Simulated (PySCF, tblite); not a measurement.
# C₄H₆F₂GeO₂: geometry, infrared bands and NMR shifts

Wanted: the infrared bands and NMR shifts of C₄H₆F₂GeO₂ (`C=[C](C(=O)OC)[GeH]([F])[F]`), by calculation.

Programs: tblite 0.8.0 and PySCF 2.14.0, with density-fitted response routines of our own. Each step states its level of theory. These are calculated values for one molecule in the gas phase, unless marked as measured. Atoms are numbered from 0 throughout.

## (1) The starting structure

15 atoms, charge 0, multiplicity 1; geometry from: force field or distance geometry start.

Bonds of the start (Å): C0–C1 1.32, C1–C2 1.48, C2–O3 1.27, C2–O4 1.38, O4–C5 1.43, C1–Ge6 1.93, Ge6–F7 1.75, Ge6–F8 1.78, C0–H9 1.11, C0–H10 1.09, C5–H11 1.10, C5–H12 1.10, C5–H13 1.12, Ge6–H14 1.56.

## (2) Optimising the geometry with GFN2-xTB

The job: settings as JSON, then the geometry in Å.

```
{"job": {"kind": "relax", "xc": "GFN2-xTB", "basis": "xTB"}, "charge": 0, "multiplicity": 1}
C     -0.599900     1.875000     0.042900
C     -0.773100     0.563200     0.019100
C      0.380300    -0.357500    -0.021300
O      0.095700    -1.593600    -0.043100
O      1.677900     0.105700    -0.055400
C      2.762500    -0.828800    -0.117500
Ge    -2.543400    -0.206700     0.074600
F     -3.245700     0.247400     1.612400
F     -2.402700    -1.968400    -0.119300
H     -1.475800     2.559900     0.088600
H      0.407500     2.286000     0.013200
H      2.420600    -1.826300     0.206700
H      3.094800    -0.840700    -1.161700
H      3.560200    -0.402500     0.551500
H     -3.363200     0.395300    -1.112500
```

The run is started by

```console
> OMP_NUM_THREADS=1 python probes_run.py task.json out
```

One launch serves the whole session: the jobs run in the order shown.

The log of the run:

```text
step      E/eV     max force
  0    -848.50451    3.951
  1    -848.71113    4.065
  2    -848.85558    0.800
  3    -848.91467    0.697
  4    -849.00667    0.635
  5    -849.04036    0.461
  6    -849.07372    0.393
  7    -849.09212    0.468
  8    -849.10713    0.335
  9    -849.11544    0.247
 10    -849.12055    0.150
 11    -849.12448    0.151
 12    -849.12800    0.125
 13    -849.13107    0.169
 14    -849.13384    0.161
 15    -849.13617    0.108
 16    -849.13776    0.093
 17    -849.13881    0.086
 18    -849.13965    0.090
 19    -849.14037    0.076
 20    -849.14095    0.058
 21    -849.14141    0.049
 22    -849.14185    0.054
 23    -849.14236    0.070
 24    -849.14304    0.087
 25    -849.14390    0.096
 26    -849.14480    0.083
 27    -849.14548    0.052
 28    -849.14586    0.041
 29    -849.14609    0.036
 30    -849.14632    0.042
 31    -849.14657    0.042
 32    -849.14686    0.055
 33    -849.14718    0.065
 34    -849.14755    0.067
 35    -849.14800    0.062
 36    -849.14854    0.065
 37    -849.14907    0.064
 38    -849.14957    0.063
 39    -849.15010    0.067
 40    -849.15070    0.067
 41    -849.15133    0.068
 42    -849.15190    0.065
 43    -849.15245    0.062
 44    -849.15325    0.084
 45    -849.15464    0.121
 46    -849.15670    0.148
 47    -849.15892    0.137
 48    -849.16053    0.188
 49    -849.15655    0.754
 50    -849.16237    0.108
 51    -849.16305    0.098
 52    -849.16509    0.179
 53    -849.16576    0.149
 54    -849.16701    0.083
 55    -849.16859    0.096
 56    -849.17100    0.112
 57    -849.17285    0.180
 58    -849.17287    0.322
 59    -849.17469    0.079
 60    -849.17539    0.073
 61    -849.17786    0.076
 62    -849.17976    0.109
 63    -849.18290    0.186
 64    -849.18511    0.110
 65    -849.18757    0.110
 66    -849.18952    0.126
 67    -849.19299    0.143
 68    -849.19702    0.198
 69    -849.19625    0.558
 70    -849.20344    0.190
 71    -849.20583    0.162
 72    -849.21115    0.138
 73    -849.21374    0.183
 74    -849.21864    0.290
 75    -849.22220    0.233
 76    -849.22683    0.151
 77    -849.22973    0.166
 78    -849.23310    0.195
 79    -849.23777    0.269
 80    -849.23604    0.658
 81    -849.24934    0.208
 82    -849.25565    0.185
 83    -849.26754    0.283
 84    -849.27009    0.285
 85    -849.27480    0.307
 86    -849.27772    0.226
 87    -849.28022    0.197
 88    -849.28235    0.180
 89    -849.28474    0.163
 90    -849.28978    0.209
 91    -849.29672    0.292
 92    -849.30483    0.289
 93    -849.31093    0.145
 94    -849.30956    0.355
 95    -849.31517    0.119
 96    -849.31646    0.120
 97    -849.32033    0.090
 98    -849.32282    0.118
 99    -849.32631    0.150
100    -849.33056    0.229
101    -849.33574    0.204
102    -849.33943    0.235
103    -849.34161    0.152
104    -849.34355    0.108
105    -849.34484    0.107
106    -849.34656    0.089
107    -849.34763    0.090
108    -849.34912    0.145
109    -849.35102    0.174
110    -849.35368    0.173
111    -849.35665    0.159
112    -849.35954    0.138
113    -849.36177    0.094
114    -849.36344    0.101
115    -849.36567    0.105
116    -849.36901    0.177
117    -849.37321    0.201
118    -849.37674    0.364
119    -849.38208    0.183
120    -849.38587    0.151
121    -849.38976    0.134
122    -849.39260    0.114
123    -849.39487    0.066
124    -849.39518    0.109
125    -849.39585    0.058
126    -849.39637    0.054
127    -849.39707    0.060
128    -849.39799    0.077
129    -849.39878    0.064
130    -849.39941    0.072
131    -849.39996    0.076
132    -849.40049    0.054
133    -849.40091    0.036
134    -849.40116    0.020
135    -849.40129    0.020
136    -849.40134    0.016
137    -849.40138    0.014
138    -849.40141    0.016
139    -849.40146    0.017
140    -849.40152    0.021
141    -849.40157    0.020
142    -849.40161    0.016
143    -849.40163    0.016
144    -849.40165    0.015
145    -849.40167    0.014
146    -849.40169    0.020
147    -849.40173    0.019
148    -849.40177    0.021
149    -849.40181    0.011
150    -849.40184    0.007
```

Hardware: 1 thread of Arm Neoverse V2, shared host.

Relaxation path: (not every step is listed)

```
step  energy from step 0 (eV)  largest force (eV/Å)
   0                   0.0000                3.9510
   1                  -0.2066                4.0648
   2                  -0.3511                0.7998
   3                  -0.4102                0.6971
   4                  -0.5022                0.6350
   5                  -0.5358                0.4608
   6                  -0.5692                0.3929
   7                  -0.5876                0.4683
   8                  -0.6026                0.3345
  21                  -0.6369                0.0488
  34                  -0.6430                0.0668
  47                  -0.6544                0.1370
  60                  -0.6709                0.0727
  73                  -0.7092                0.1831
  86                  -0.7732                0.2260
  99                  -0.8218                0.1498
 112                  -0.8550                0.1381
 125                  -0.8913                0.0580
 138                  -0.8969                0.0162
 145                  -0.8972                0.0140
 146                  -0.8972                0.0201
 147                  -0.8972                0.0191
 148                  -0.8973                0.0205
 149                  -0.8973                0.0112
 150                  -0.8973                0.0073
```

Distances of close pairs at the start and the end, largest changes first:

```csv
bond,before (Å),after (Å),change (Å)
Ge6–H14,1.563,1.494,-0.069
C2–O4,1.378,1.322,-0.056
C2–O3,1.269,1.213,-0.055
C1–Ge6,1.931,1.982,+0.051
C5–H13,1.125,1.087,-0.038
C0–H9,1.113,1.080,-0.033
Ge6–F8,1.778,1.746,-0.032
C5–H11,1.103,1.091,-0.012
```

The end geometry stands in the next job.

## (3) Vibrational analysis with GFN2-xTB

The job: settings as JSON, then the geometry in Å.

```
{"job": {"kind": "ir", "xc": "GFN2-xTB", "basis": "xTB"}, "charge": 0, "multiplicity": 1}
C     -0.497987     1.866887     0.539643
C     -0.664341     0.609424     0.155875
C      0.402278    -0.339593    -0.201034
O      0.116176    -1.417079    -0.680258
O      1.634194     0.074466     0.043741
C      2.685870    -0.826260    -0.289426
Ge    -2.405601    -0.312764    -0.062534
F     -3.565694     0.963713    -0.361688
F     -2.894871    -0.850414     1.525015
H     -1.351837     2.490427     0.759644
H      0.484377     2.304180     0.639183
H      2.436313    -1.836930     0.037718
H      2.843564    -0.831315    -1.369505
H      3.573617    -0.461894     0.221165
H     -2.800472    -1.424857    -0.979450
```

The log of the run:

```text
mode    cm-1     km/mol
  1      17.7      3.37
  2      35.4      0.19
  3      56.1      2.69
  4      91.5      1.18
  5     116.1      6.78
  6     146.4     10.72
  7     153.0     12.15
  8     180.7     20.93
  9     237.1     16.65
 10     286.5     37.47
 11     330.6     16.73
 12     349.9      3.78
 13     463.3    142.41
 14     471.1    144.36
 15     559.6     13.33
 16     577.7     75.07
 17     584.3     22.94
 18     598.6     57.27
 19     664.6     17.13
 20     775.7     29.02
 21     879.7     14.37
 22     935.7     35.35
 23     998.5     18.10
 24    1100.8     64.80
 25    1118.3      1.60
 26    1150.5      4.34
 27    1249.5    321.97
 28    1364.8     18.10
 29    1385.5     20.66
 30    1437.9     10.75
 31    1455.4      5.43
 32    1661.4     17.43
 33    1701.3    315.44
 34    1974.3    262.98
 35    2985.4     11.04
 36    2996.2      8.08
 37    3045.6      5.10
 38    3063.3      1.72
 39    3098.1      7.27
```

Which atoms move in the most intense modes:

```csv
cm⁻¹,km/mol,atoms
463,142.4,"F7 55 %, Ge6 20 %, F8 20 %"
471,144.4,"F8 54 %, Ge6 24 %, F7 21 %"
578,75.1,"H14 38 %, O3 13 %, C0 11 %, C1 10 %"
599,57.3,"H14 25 %, H10 17 %, H9 16 %, C2 11 %"
1101,64.8,"O4 30 %, C1 21 %, C5 15 %"
1250,322.0,"C2 57 %, O4 17 %, C1 14 %"
1701,315.4,"C2 63 %, O3 35 %"
1974,263.0,H14 98 %
```

## (4) Shielding tensors: PBE0/pcSseg-1

The job, as its differences from that of step 3:

```diff
@@ -1,2 +1,2 @@
-{"job": {"kind": "ir", "xc": "GFN2-xTB", "basis": "xTB"}, "charge": 0, "multiplicity": 1}
+{"job": {"kind": "nmr", "xc": "PBE0", "basis": "pcSseg-1"}, "charge": 0, "multiplicity": 1}
 C     -0.497987     1.866887     0.539643
```

Method: GIAO PBE0/pcSseg-1 NMR shielding, non-relativistic, gas phase.

The log of the run:

```text
coarse grid: 63928 points
cycle   1  E = -2581.8928860564  dE =  5.850e-01  |g| = 1.462e+00  |ddm| = 3.786e+00
cycle   2  E = -2581.3113862453  dE =  5.815e-01  |g| = 2.367e+00  |ddm| = 2.477e+00
cycle   3  E = -2582.1528052571  dE = -8.414e-01  |g| = 3.676e-01  |ddm| = 1.841e+00
cycle   4  E = -2582.1734699451  dE = -2.066e-02  |g| = 1.511e-01  |ddm| = 3.491e-01
cycle   5  E = -2582.1769663929  dE = -3.496e-03  |g| = 5.269e-02  |ddm| = 1.166e-01
cycle   6  E = -2582.1774100695  dE = -4.437e-04  |g| = 8.302e-03  |ddm| = 3.703e-02
cycle   7  E = -2582.1774206525  dE = -1.058e-05  |g| = 4.093e-03  |ddm| = 8.440e-03
cycle   8  E = -2582.1774245854  dE = -3.933e-06  |g| = 7.843e-04  |ddm| = 3.762e-03
final grid: 135728 points
cycle   9  E = -2582.1774555402  dE =  2.211e-07  |g| = 1.391e-03  |ddm| = 2.630e-03
cycle  10  E = -2582.1774543161  dE =  1.224e-06  |g| = 2.692e-03  |ddm| = 3.439e-03
cycle  11  E = -2582.1774560007  dE = -1.685e-06  |g| = 2.449e-04  |ddm| = 2.210e-03
cycle  12  E = -2582.1774560117  dE = -1.100e-08  |g| = 3.881e-05  |ddm| = 1.878e-04
cycle  13  E = -2582.1774560119  dE = -2.465e-10  |g| = 1.294e-05  |ddm| = 3.593e-05
converged SCF energy = -2582.1774560119

GIAO shielding tensors (ppm)
atom      isotropic    diamagn.    paramagn.     s11        s22        s33       span
  0 C       37.899     253.611    -215.712    -87.888     30.055    171.531    259.419
  1 C       37.031     266.495    -229.465    -50.526     47.920    113.698    164.224
  2 C       11.653     253.778    -242.125    -79.375     37.757     76.577    155.952
  3 O     -109.609     404.431    -514.039   -382.845   -221.181    275.200    658.045
  4 O      161.408     402.225    -240.817    -21.088    241.740    263.572    284.660
  5 C      132.193     243.684    -111.491    101.153    115.941    179.486     78.333
  6 Ge    1340.786    2752.461   -1411.675   1284.166   1305.190   1433.001    148.835
  7 F      341.702     475.539    -133.837    251.749    378.678    394.680    142.931
  8 F      333.129     476.179    -143.050    252.343    364.859    382.186    129.843
  9 H       24.729      29.454      -4.725     20.923     23.227     30.037      9.114
 10 H       24.363      31.724      -7.361     21.404     23.291     28.395      6.992
 11 H       27.100      28.802      -1.702     23.211     25.798     32.290      9.079
 12 H       27.867      28.384      -0.517     23.840     25.553     34.206     10.366
 13 H       27.760      27.985      -0.225     23.827     26.098     33.356      9.529
 14 H       25.276      26.447      -1.170     18.479     20.236     37.114     18.636
```

It took 38 s on 1 thread of Arm Neoverse V2, shared host; peak memory 0.86 GiB.

The references, computed at this level on geometries of the same kind, shield at (ppm): 1H TMS 31.72, 13C TMS 186.9, 19F CFCl3 170.9, 17O H2O 336.1, 73Ge GeMe4 1331. Their shielding less the atom's gives the shift. The references are single molecules in the gas phase, so shifts against H2O, NH3, PH3, H3PO4 or CFCl3 are not on the usual liquid scales and can be off by tens of ppm. Atoms listed in one row are averaged.

| atoms | environment | σ (ppm) | δ (ppm) |
| --- | --- | --- | --- |
| C2 | ester carbonyl carbon | 11.7 | 175.3 |
| C1 | α carbon of a C=C–C=O unit | 37.0 | 149.9 |
| C0 | β carbon of a C=C–C=O unit | 37.9 | 149.0 |
| C5 | methyl carbon bonded to O | 132.2 | 54.7 |
| H10 | hydrogen on a β carbon of a C=C–C=O unit | 24.36 | 7.35 |
| H9 | hydrogen on a β carbon of a C=C–C=O unit | 24.73 | 6.99 |
| H14 | hydrogen on a germanium bonded to C, 2 F | 25.28 | 6.44 |
| H11, H12, H13 | hydrogen on a methyl carbon bonded to O | 27.58 | 4.14 |
| O3 | ester carbonyl oxygen | -109.6 | 445.7 |
| O4 | ester alkoxy oxygen | 161.4 | 174.7 |
| Ge6 | germanium bonded to C, 2 F, H | 1341 | -10 |
| F7, F8 | fluorine bonded to Ge | 337.4 | -166.5 |

The run also stored atomic charges by several schemes (e):

| atoms | Mulliken | IAO | Hirshfeld | ESP fit |
| --- | --- | --- | --- | --- |
| C0 | 0.03 | -0.22 | -0.04 | -0.19 |
| C1 | -0.74 | -0.30 | -0.10 | -0.44 |
| C2 | 0.64 | 0.51 | 0.20 | 0.84 |
| O3 | -0.44 | -0.48 | -0.24 | -0.56 |
| O4 | -0.46 | -0.32 | -0.08 | -0.27 |
| C5 | -0.03 | -0.22 | -0.03 | -0.30 |
| Ge6 | 1.32 | 1.32 | 0.54 | 0.89 |
| F7, F8 | -0.50 | -0.53 | -0.26 | -0.37 |

Mayer bond orders: C0–C1 1.95, C1–C2 0.94, C2–O3 1.83, C2–O4 1.15, O4–C5 0.86, C1–Ge6 0.77, Ge6–F7 0.79, Ge6–F8 0.82.

## (5) Results

```
                                                                 quantity                          value
                                strongest single infrared mode (GFN2-xTB)          1250 cm⁻¹, 322 km/mol
                                             zero-point energy (GFN2-xTB)                  57.6 kcal/mol
                                   13C shifts against TMS (PBE0/pcSseg-1)  175.3, 149.9, 149.0, 54.7 ppm
   1H shifts against TMS (PBE0/pcSseg-1, means over atoms taken as alike)     7.35, 6.99, 6.44, 4.14 ppm
                                   17O shifts against H2O (PBE0/pcSseg-1)               445.7, 174.7 ppm
                                73Ge shifts against GeMe4 (PBE0/pcSseg-1)                        -10 ppm
19F shifts against CFCl3 (PBE0/pcSseg-1, means over atoms taken as alike)                     -166.5 ppm
```

In words: Relaxing lowered the energy by 0.897 eV in 150 steps; the close pair that moved most is Ge6–H14, from 1.563 to 1.494 Å. All 39 modes are real, so the xTB geometry is a minimum. The strongest single mode, at 1250 cm⁻¹, moves mainly C2. Unscaled tight-binding wavenumbers are off by several per cent, some by more. Its intensities can rank the bands wrongly. The most deshielded carbon is C2 (ester carbonyl carbon), at 175.3 ppm: it is a carbonyl in resonance with an O or N lone pair, the region of acids, esters and amides. At PBE0/pcSseg-1: Shielding is most anisotropic at O3 (span 658 ppm, paramagnetic term -514 ppm). Spin-orbit coupling is left out, which matters for shieldings and couplings at and beside the heavy atoms.
